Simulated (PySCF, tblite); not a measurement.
# CH₁₂BFN₂OP₂Si₃, a complex of two parts as drawn: infrared bands, NMR shifts, interaction energy and core binding energies, part 3 of 4

tblite 0.8.0 and PySCF 2.14.0. Atoms count from 0, parts from 1. The steps go on from the part before.

## Step 6: Core-electron binding energies: SCAN, X2C

What the job is given:

```
{"job": {"kind": "xps", "holes": 3}, "charge": 0, "multiplicity": 1, "parts": [{"atoms": "0-13", "charge": 0, "multiplicity": 1}, {"atoms": "14-22", "charge": 0, "multiplicity": 1}]}
O     -0.052363     0.036446    -2.263547
C     -1.120718    -0.064164    -1.672829
N     -1.163565    -0.338299    -0.381109
Si    -2.168055     0.200046     0.965980
N     -0.626352     0.249818     1.794308
Si     0.391141    -0.295839     0.490638
P      1.632761     1.063536    -0.766441
H     -2.079857     0.051014    -2.193108
H     -2.787147     1.494696     0.751087
H     -3.010745    -0.908731     1.385445
H     -0.398090     0.532817     2.730590
H      0.883521    -1.661494     0.667581
H      2.255717     0.236997    -1.681253
H      2.761136     1.191541     0.061288
B      1.176218     2.953476    -1.062592
P     -0.519009     3.341526    -1.940651
Si    -0.292081     2.460664    -3.958218
F     -1.670775     1.685275    -4.314763
H      2.091356     3.403840    -1.676783
H      1.142008     3.332026     0.074551
H     -1.291211     2.310606    -1.398358
H     -0.284829     3.575166    -4.905392
H      0.736035     1.488301    -4.313091
```

Method: delta-SCF UKS SCAN, pcX-2 on the ionised atom, pcseg-1 elsewhere, spin-free X2C.

The program printed:

```text
ground state, core basis on atom 6 (P), 276 functions
  cycle   1  E = -1909.04739882  |g| = 1.04e+00
  cycle   2  E = -1907.93025705  |g| = 2.41e+00
  cycle   3  E = -1909.18472401  |g| = 6.72e-01
  cycle   4  E = -1909.28786322  |g| = 1.22e-01
  cycle   5  E = -1909.29034045  |g| = 6.35e-02
  cycle   6  E = -1909.29143861  |g| = 1.91e-02
  cycle   7  E = -1909.29153612  |g| = 5.28e-03
  cycle   8  E = -1909.29154803  |g| = 1.92e-03
  cycle   9  E = -1909.29154918  |g| = 5.96e-04
  cycle  10  E = -1909.29155185  |g| = 1.71e-04
  E(ground) = -1909.41217892 Eh
hole in P 2p of atom 6
  cycle   1  E = -1903.82625320  |g| = 1.40e+00
  cycle   2  E = -1898.89572479  |g| = 2.72e+00
  cycle   3  E = -1903.78601120  |g| = 7.79e-01
  cycle   4  E = -1904.19593233  |g| = 2.79e-01
  cycle   5  E = -1904.17839908  |g| = 3.51e-01
  cycle   6  E = -1904.22955465  |g| = 9.50e-02
  cycle   7  E = -1904.23358384  |g| = 2.90e-02
  cycle   8  E = -1904.23389313  |g| = 1.27e-02
  cycle   9  E = -1904.23396977  |g| = 3.79e-03
  cycle  10  E = -1904.23398096  |g| = 1.56e-03
  cycle  11  E = -1904.23398122  |g| = 7.01e-04
  cycle  12  E = -1904.23398295  |g| = 3.37e-04
  E(ion) = -1904.36499446 Eh   <S^2> = 0.7538   hole on atom = 1.002   binding energy = 137.341 eV
  2p3/2 = 137.102 eV   2p1/2 = 137.992 eV
ground state, core basis on atom 14 (B), 265 functions
  cycle   1  E = -1909.16683029  |g| = 6.52e-02
  cycle   2  E = -1909.16572550  |g| = 7.46e-02
  cycle   3  E = -1909.16734207  |g| = 2.86e-02
  cycle   4  E = -1909.16746323  |g| = 2.05e-02
  cycle   5  E = -1909.16755164  |g| = 2.98e-03
  cycle   6  E = -1909.16755749  |g| = 6.57e-04
  cycle   7  E = -1909.16755762  |g| = 1.79e-04
  E(ground) = -1909.31926703 Eh
hole in B 1s of atom 14
  cycle   1  E = -1901.59945305  |g| = 1.19e+00
  cycle   2  E = -1900.17181673  |g| = 1.89e+00
  cycle   3  E = -1901.95534932  |g| = 3.83e-01
  cycle   4  E = -1901.98629669  |g| = 3.43e-01
  cycle   5  E = -1902.03929741  |g| = 1.34e-01
  cycle   6  E = -1902.04692808  |g| = 5.24e-02
  cycle   7  E = -1902.04805469  |g| = 1.38e-02
  cycle   8  E = -1902.04815172  |g| = 5.57e-03
  cycle   9  E = -1902.04817407  |g| = 2.93e-03
  cycle  10  E = -1902.04818244  |g| = 1.48e-03
  cycle  11  E = -1902.04818594  |g| = 8.04e-04
  cycle  12  E = -1902.04818627  |g| = 2.95e-04
  E(ion) = -1902.20114045 Eh   <S^2> = 0.7781   hole on atom = 1.000   binding energy = 193.694 eV
ground state, core basis on atom 16 (Si), 276 functions
  cycle   1  E = -1909.27747492  |g| = 2.90e-01
  cycle   2  E = -1909.27731142  |g| = 5.76e-02
  cycle   3  E = -1909.27679404  |g| = 6.12e-02
  cycle   4  E = -1909.27787802  |g| = 1.45e-02
  cycle   5  E = -1909.27793706  |g| = 5.60e-03
  cycle   6  E = -1909.27794477  |g| = 8.13e-04
  cycle   7  E = -1909.27794421  |g| = 2.24e-04
  E(ground) = -1909.38720975 Eh
hole in Si 2p of atom 16
  cycle   1  E = -1905.00749001  |g| = 1.24e+00
  cycle   2  E = -1902.70754081  |g| = 1.88e+00
  cycle   3  E = -1904.75743305  |g| = 9.87e-01
  cycle   4  E = -1905.28609715  |g| = 2.93e-01
  cycle   5  E = -1905.29646302  |g| = 3.14e-01
  cycle   6  E = -1905.33427320  |g| = 9.23e-02
  cycle   7  E = -1905.33779012  |g| = 2.81e-02
  cycle   8  E = -1905.33817941  |g| = 9.42e-03
  cycle   9  E = -1905.33822561  |g| = 3.11e-03
  cycle  10  E = -1905.33822804  |g| = 1.11e-03
  cycle  11  E = -1905.33823160  |g| = 4.26e-04
  E(ion) = -1905.45958789 Eh   <S^2> = 0.7516   hole on atom = 1.003   binding energy = 106.876 eV
  2p3/2 = 106.599 eV   2p1/2 = 107.227 eV

== part 1 alone, relaxed ==
ground state, core basis on atom 6 (P), 187 functions
  cycle   1  E = -1149.21339479  |g| = 9.20e-01
  cycle   2  E = -1147.89339338  |g| = 2.44e+00
  cycle   3  E = -1149.29635863  |g| = 6.25e-01
  cycle   4  E = -1149.38595909  |g| = 1.57e-01
  cycle   5  E = -1149.39091769  |g| = 5.64e-02
  cycle   6  E = -1149.39171287  |g| = 1.92e-02
  cycle   7  E = -1149.39179482  |g| = 6.87e-03
  cycle   8  E = -1149.39180528  |g| = 1.62e-03
  cycle   9  E = -1149.39180655  |g| = 4.22e-04
  E(ground) = -1149.46214405 Eh
hole in P 2p of atom 6
  cycle   1  E = -1143.97365051  |g| = 1.38e+00
  cycle   2  E = -1140.60519528  |g| = 2.33e+00
  cycle   3  E = -1143.78942446  |g| = 1.05e+00
  cycle   4  E = -1144.31887458  |g| = 2.90e-01
  cycle   5  E = -1144.30263833  |g| = 3.73e-01
  cycle   6  E = -1144.36457746  |g| = 6.57e-02
  cycle   7  E = -1144.36656216  |g| = 2.58e-02
  cycle   8  E = -1144.36683098  |g| = 1.04e-02
  cycle   9  E = -1144.36687722  |g| = 3.71e-03
  cycle  10  E = -1144.36688155  |g| = 1.69e-03
  cycle  11  E = -1144.36688307  |g| = 5.37e-04
  cycle  12  E = -1144.36688599  |g| = 2.90e-04
  E(ion) = -1144.44696575 Eh   <S^2> = 0.7534   hole on atom = 1.002   binding energy = 136.470 eV
  2p3/2 = 136.234 eV   2p1/2 = 137.124 eV

== part 2 alone, relaxed ==
ground state, core basis on atom 0 (B), 120 functions
  cycle   1  E = -759.83626032  |g| = 5.24e-01
  cycle   2  E = -759.72855570  |g| = 9.61e-01
  cycle   3  E = -759.89153736  |g| = 7.94e-02
  cycle   4  E = -759.89294546  |g| = 3.41e-02
  cycle   5  E = -759.89331577  |g| = 1.12e-02
  cycle   6  E = -759.89335723  |g| = 4.41e-03
  cycle   7  E = -759.89336698  |g| = 8.70e-04
  cycle   8  E = -759.89336618  |g| = 2.21e-04
  E(ground) = -759.94260771 Eh
hole in B 1s of atom 0
  cycle   1  E = -752.27129276  |g| = 1.16e+00
  cycle   2  E = -750.31026891  |g| = 1.96e+00
  cycle   3  E = -752.51804450  |g| = 5.67e-01
  cycle   4  E = -752.67470915  |g| = 2.90e-01
  cycle   5  E = -752.69729313  |g| = 1.14e-01
  cycle   6  E = -752.70542264  |g| = 3.28e-02
  cycle   7  E = -752.70626133  |g| = 3.78e-02
  cycle   8  E = -752.70755442  |g| = 1.90e-02
  cycle   9  E = -752.70853849  |g| = 1.86e-02
  cycle  10  E = -752.70918646  |g| = 8.24e-03
  cycle  11  E = -752.70923254  |g| = 2.93e-03
  cycle  12  E = -752.70924643  |g| = 9.10e-04
  cycle  13  E = -752.70924644  |g| = 2.49e-04
  E(ion) = -752.75932068 Eh   <S^2> = 1.1399   hole on atom = 1.000   binding energy = 195.467 eV
ground state, core basis on atom 2 (Si), 131 functions
  cycle   1  E = -760.00435606  |g| = 2.90e-01
  cycle   2  E = -760.00410546  |g| = 5.97e-02
  cycle   3  E = -760.00340226  |g| = 6.65e-02
  cycle   4  E = -760.00476775  |g| = 1.41e-02
  cycle   5  E = -760.00483737  |g| = 2.22e-03
  cycle   6  E = -760.00483983  |g| = 2.50e-04
  E(ground) = -760.01070520 Eh
hole in Si 2p of atom 2
  cycle   1  E = -755.68761264  |g| = 1.23e+00
  cycle   2  E = -755.05072902  |g| = 1.39e+00
  cycle   3  E = -755.85160419  |g| = 4.36e-01
  cycle   4  E = -756.00114829  |g| = 1.07e-01
  cycle   5  E = -756.00837770  |g| = 3.42e-02
  cycle   6  E = -756.00900133  |g| = 1.26e-02
  cycle   7  E = -756.00905155  |g| = 6.54e-03
  cycle   8  E = -756.00906904  |g| = 1.68e-03
  cycle   9  E = -756.00907150  |g| = 4.53e-04
  E(ion) = -756.02686420 Eh   <S^2> = 0.7516   hole on atom = 1.003   binding energy = 108.406 eV
  2p3/2 = 108.139 eV   2p1/2 = 108.767 eV
```

It took 2.5 min on 1 thread of Arm Neoverse V1, shared host; peak memory 1.1 GiB.

Binding energies by hole, beside the orbital energy of the ground state; the difference holds orbital relaxation and, for a density functional, its self-interaction error:

| hole | stands for | environment | ΔSCF (eV; 2p as the shell's mean) | −ε (eV) | ⟨S²⟩ |
| --- | --- | --- | --- | --- | --- |
| P2p on P6 | P6 | phosphorus bonded to B, Si, 2 H | 137.40 | 126.9 | 0.754 |
| B1s on B14 | B14 | boron bonded to 2 P, 2 H | 193.69 | 179.0 | 0.778 |
| Si2p on Si16 | Si16 | silicon bonded to F, P, 2 H | 106.81 | 96.2 | 0.752 |

With the spin-orbit splitting: P6 2p3/2 137.10, 2p1/2 137.99 eV; Si16 2p3/2 106.60, 2p1/2 107.23 eV. The table gives each 2p level as the mean over the whole 2p shell (two parts 2p3/2, one part 2p1/2), which differs a little from the single hole in the log.

Against the parts alone, each relaxed by itself:

| hole | alone (eV) | in the cluster | change (eV) |
| --- | --- | --- | --- |
| P2p on P6 | 136.53 | 137.40 | +0.87 |
| Si2p on Si16 | 108.35 | 106.81 | -1.54 |

## Step 7: Counterpoise and decomposition: B3LYP-D3(BJ)/def2-SVP

Settings changed since step 6:

```diff
@@ -1,2 +1,2 @@
-{"job": {"kind": "xps", "holes": 3}, "charge": 0, "multiplicity": 1, "parts": [{"atoms": "0-13", "charge": 0, "multiplicity": 1}, {"atoms": "14-22", "charge": 0, "multiplicity": 1}]}
+{"job": {"kind": "inter", "xc": "B3LYP", "basis": "def2-SVP", "disp": "d3bj"}, "charge": 0, "multiplicity": 1, "parts": [{"atoms": "0-13", "charge": 0, "multiplicity": 1}, {"atoms": "14-22", "charge": 0, "multiplicity": 1}]}
 O     -0.052363     0.036446    -2.263547
```

Level: B3LYP-D3(BJ)/def2-SVP interaction energy, counterpoise and uncorrected, gas phase.

The program printed:

```text
part 1, own basis, geometry of the cluster
coarse grid: 13512 points
cycle   1  E = -1146.6986873454  dE =  1.137e+00  |g| = 9.693e-01  |ddm| = 3.935e+00
cycle   2  E = -1145.7332936820  dE =  9.654e-01  |g| = 2.259e+00  |ddm| = 3.431e+00
cycle   3  E = -1146.8494075247  dE = -1.116e+00  |g| = 4.559e-01  |ddm| = 2.875e+00
cycle   4  E = -1146.8917974351  dE = -4.239e-02  |g| = 1.523e-01  |ddm| = 5.387e-01
cycle   5  E = -1146.8966213639  dE = -4.824e-03  |g| = 2.782e-02  |ddm| = 1.602e-01
cycle   6  E = -1146.8968279469  dE = -2.066e-04  |g| = 1.058e-02  |ddm| = 5.456e-02
cycle   7  E = -1146.8968562733  dE = -2.833e-05  |g| = 3.441e-03  |ddm| = 1.422e-02
cycle   8  E = -1146.8968588309  dE = -2.558e-06  |g| = 1.022e-03  |ddm| = 4.359e-03
final grid: 117784 points
cycle   9  E = -1147.0416789671  dE = -1.269e-05  |g| = 5.169e-03  |ddm| = 1.750e-02
cycle  10  E = -1147.0416597775  dE =  1.919e-05  |g| = 1.088e-02  |ddm| = 1.351e-02
cycle  11  E = -1147.0416845221  dE = -2.474e-05  |g| = 1.212e-03  |ddm| = 9.416e-03
cycle  12  E = -1147.0416848496  dE = -3.275e-07  |g| = 1.858e-04  |ddm| = 1.454e-03
cycle  13  E = -1147.0416848560  dE = -6.317e-09  |g| = 7.650e-05  |ddm| = 2.689e-04
cycle  14  E = -1147.0416848575  dE = -1.502e-09  |g| = 1.456e-05  |ddm| = 1.145e-04
cycle  15  E = -1147.0416848575  dE = -6.276e-11  |g| = 5.917e-06  |ddm| = 2.602e-05
converged SCF energy = -1147.0416848575

part 2, own basis, geometry of the cluster
coarse grid: 8520 points
cycle   1  E = -758.1434088926  dE =  6.003e-02  |g| = 5.811e-01  |ddm| = 2.786e+00
cycle   2  E = -758.0401318425  dE =  1.033e-01  |g| = 9.974e-01  |ddm| = 1.390e+00
cycle   3  E = -758.2052443734  dE = -1.651e-01  |g| = 4.693e-02  |ddm| = 9.033e-01
cycle   4  E = -758.2057658850  dE = -5.215e-04  |g| = 2.273e-02  |ddm| = 9.963e-02
cycle   5  E = -758.2059531426  dE = -1.873e-04  |g| = 2.868e-03  |ddm| = 3.702e-02
cycle   6  E = -758.2059563497  dE = -3.207e-06  |g| = 5.916e-04  |ddm| = 5.076e-03
final grid: 73528 points
cycle   7  E = -758.2967014294  dE = -8.115e-06  |g| = 1.907e-03  |ddm| = 1.071e-02
cycle   8  E = -758.2967008494  dE =  5.801e-07  |g| = 2.783e-03  |ddm| = 4.174e-03
cycle   9  E = -758.2967021927  dE = -1.343e-06  |g| = 2.010e-04  |ddm| = 2.344e-03
cycle  10  E = -758.2967022045  dE = -1.177e-08  |g| = 3.970e-05  |ddm| = 3.461e-04
cycle  11  E = -758.2967022050  dE = -5.375e-10  |g| = 1.388e-05  |ddm| = 9.324e-05
converged SCF energy = -758.2967022050

part 1, own basis, relaxed alone
coarse grid: 13512 points
cycle   1  E = -1146.7134840362  dE =  1.092e+00  |g| = 9.837e-01  |ddm| = 3.921e+00
cycle   2  E = -1145.7975027832  dE =  9.160e-01  |g| = 2.224e+00  |ddm| = 3.620e+00
cycle   3  E = -1146.8731216806  dE = -1.076e+00  |g| = 4.290e-01  |ddm| = 3.051e+00
cycle   4  E = -1146.9100803108  dE = -3.696e-02  |g| = 1.561e-01  |ddm| = 5.237e-01
cycle   5  E = -1146.9151316308  dE = -5.051e-03  |g| = 2.629e-02  |ddm| = 1.537e-01
cycle   6  E = -1146.9153139131  dE = -1.823e-04  |g| = 1.051e-02  |ddm| = 5.022e-02
cycle   7  E = -1146.9153423246  dE = -2.841e-05  |g| = 3.199e-03  |ddm| = 1.408e-02
cycle   8  E = -1146.9153444077  dE = -2.083e-06  |g| = 1.047e-03  |ddm| = 3.886e-03
final grid: 117784 points
cycle   9  E = -1147.0601756296  dE = -1.171e-05  |g| = 5.030e-03  |ddm| = 1.659e-02
cycle  10  E = -1147.0601577645  dE =  1.787e-05  |g| = 1.050e-02  |ddm| = 1.339e-02
cycle  11  E = -1147.0601809571  dE = -2.319e-05  |g| = 1.116e-03  |ddm| = 9.291e-03
cycle  12  E = -1147.0601812126  dE = -2.555e-07  |g| = 1.807e-04  |ddm| = 1.251e-03
cycle  13  E = -1147.0601812192  dE = -6.643e-09  |g| = 6.423e-05  |ddm| = 2.693e-04
cycle  14  E = -1147.0601812203  dE = -1.062e-09  |g| = 1.820e-05  |ddm| = 1.031e-04
cycle  15  E = -1147.0601812204  dE = -7.367e-11  |g| = 6.641e-06  |ddm| = 2.709e-05
converged SCF energy = -1147.0601812204

part 2, own basis, relaxed alone
coarse grid: 8520 points
cycle   1  E = -758.1683357062  dE =  1.430e-01  |g| = 5.843e-01  |ddm| = 2.831e+00
cycle   2  E = -758.0680903848  dE =  1.002e-01  |g| = 9.844e-01  |ddm| = 1.342e+00
cycle   3  E = -758.2328760658  dE = -1.648e-01  |g| = 4.990e-02  |ddm| = 8.451e-01
cycle   4  E = -758.2333828749  dE = -5.068e-04  |g| = 2.908e-02  |ddm| = 1.083e-01
cycle   5  E = -758.2336937048  dE = -3.108e-04  |g| = 5.907e-03  |ddm| = 4.313e-02
cycle   6  E = -758.2337052317  dE = -1.153e-05  |g| = 1.722e-03  |ddm| = 1.059e-02
cycle   7  E = -758.2337063805  dE = -1.149e-06  |g| = 2.865e-04  |ddm| = 2.994e-03
final grid: 73528 points
cycle   8  E = -758.3227243479  dE = -1.054e-05  |g| = 1.701e-03  |ddm| = 1.083e-02
cycle   9  E = -758.3227241725  dE =  1.754e-07  |g| = 2.188e-03  |ddm| = 4.672e-03
cycle  10  E = -758.3227251676  dE = -9.951e-07  |g| = 3.009e-04  |ddm| = 2.276e-03
cycle  11  E = -758.3227251865  dE = -1.886e-08  |g| = 6.246e-05  |ddm| = 4.101e-04
cycle  12  E = -758.3227251876  dE = -1.095e-09  |g| = 1.840e-05  |ddm| = 1.196e-04
cycle  13  E = -758.3227251877  dE = -1.082e-10  |g| = 4.854e-06  |ddm| = 3.076e-05
converged SCF energy = -758.3227251877

cluster
final grid: 191312 points
cycle   1  E = -1905.3609745717  dE = -1.266e-01  |g| = 2.647e-01  |ddm| = 1.925e+00
cycle   2  E = -1905.3471578367  dE =  1.382e-02  |g| = 3.257e-01  |ddm| = 8.251e-01
cycle   3  E = -1905.3858654362  dE = -3.871e-02  |g| = 3.491e-02  |ddm| = 5.056e-01
cycle   4  E = -1905.3862567223  dE = -3.913e-04  |g| = 1.319e-02  |ddm| = 7.623e-02
cycle   5  E = -1905.3862921770  dE = -3.545e-05  |g| = 6.152e-03  |ddm| = 1.977e-02
cycle   6  E = -1905.3862998426  dE = -7.666e-06  |g| = 2.002e-03  |ddm| = 8.141e-03
cycle   7  E = -1905.3863006903  dE = -8.477e-07  |g| = 7.120e-04  |ddm| = 2.568e-03
cycle   8  E = -1905.3863007902  dE = -9.984e-08  |g| = 1.661e-04  |ddm| = 7.992e-04
cycle   9  E = -1905.3863007968  dE = -6.601e-09  |g| = 5.779e-05  |ddm| = 2.553e-04
cycle  10  E = -1905.3863007975  dE = -6.939e-10  |g| = 1.948e-05  |ddm| = 7.719e-05
converged SCF energy = -1905.3863007975

part 1 in the basis of the cluster
final grid: 191312 points
cycle   1  E = -1147.0475308854  dE = -5.859e-03  |g| = 1.364e-02  |ddm| = 6.341e-01
cycle   2  E = -1147.0474996830  dE =  3.120e-05  |g| = 2.192e-02  |ddm| = 4.578e-02
cycle   3  E = -1147.0475952133  dE = -9.553e-05  |g| = 4.971e-03  |ddm| = 2.362e-02
cycle   4  E = -1147.0475991347  dE = -3.921e-06  |g| = 2.423e-03  |ddm| = 6.196e-03
cycle   5  E = -1147.0476004593  dE = -1.325e-06  |g| = 5.414e-04  |ddm| = 2.520e-03
cycle   6  E = -1147.0476005210  dE = -6.171e-08  |g| = 1.300e-04  |ddm| = 6.078e-04
cycle   7  E = -1147.0476005252  dE = -4.142e-09  |g| = 1.853e-05  |ddm| = 1.567e-04
cycle   8  E = -1147.0476005252  dE = -7.390e-11  |g| = 9.366e-06  |ddm| = 2.924e-05
converged SCF energy = -1147.0476005252

part 2 in the basis of the cluster
final grid: 191312 points
cycle   1  E = -758.2997807670  dE = -3.089e-03  |g| = 8.731e-03  |ddm| = 5.124e-01
cycle   2  E = -758.2997798405  dE =  9.265e-07  |g| = 1.152e-02  |ddm| = 2.836e-02
cycle   3  E = -758.2998032594  dE = -2.342e-05  |g| = 1.275e-03  |ddm| = 1.151e-02
cycle   4  E = -758.2998035634  dE = -3.040e-07  |g| = 3.289e-04  |ddm| = 1.885e-03
cycle   5  E = -758.2998036032  dE = -3.972e-08  |g| = 8.924e-05  |ddm| = 6.262e-04
cycle   6  E = -758.2998036062  dE = -3.040e-09  |g| = 2.336e-05  |ddm| = 1.707e-04
cycle   7  E = -758.2998036064  dE = -1.987e-10  |g| = 7.461e-06  |ddm| = 4.410e-05
converged SCF energy = -758.2998036064

Interaction energy (kcal/mol)
  counterpoise      -36.716
  uncorrected       -42.389
  dispersion part   -12.308
  deformation        27.419
  binding            -9.296

Decomposition of the uncorrected value (kcal/mol)
  electrostatic     -80.292
  Pauli             145.563
  orbital           -95.352
  dispersion        -12.308

Charge of each part in the cluster: 0.224 -0.224
```

Run time: 2 min. Hardware: 1 thread of Arm Neoverse V1, shared host; peak memory 0.97 GiB.

Counterpoise interaction energy: -36.72 kcal/mol.

At this geometry P6 and B14 of different parts are bonded (1.97 Å), so this energy is mostly that of cutting a chemical bond between strained fragments, not an intermolecular interaction.

(Part 3 of 4 ends here.)
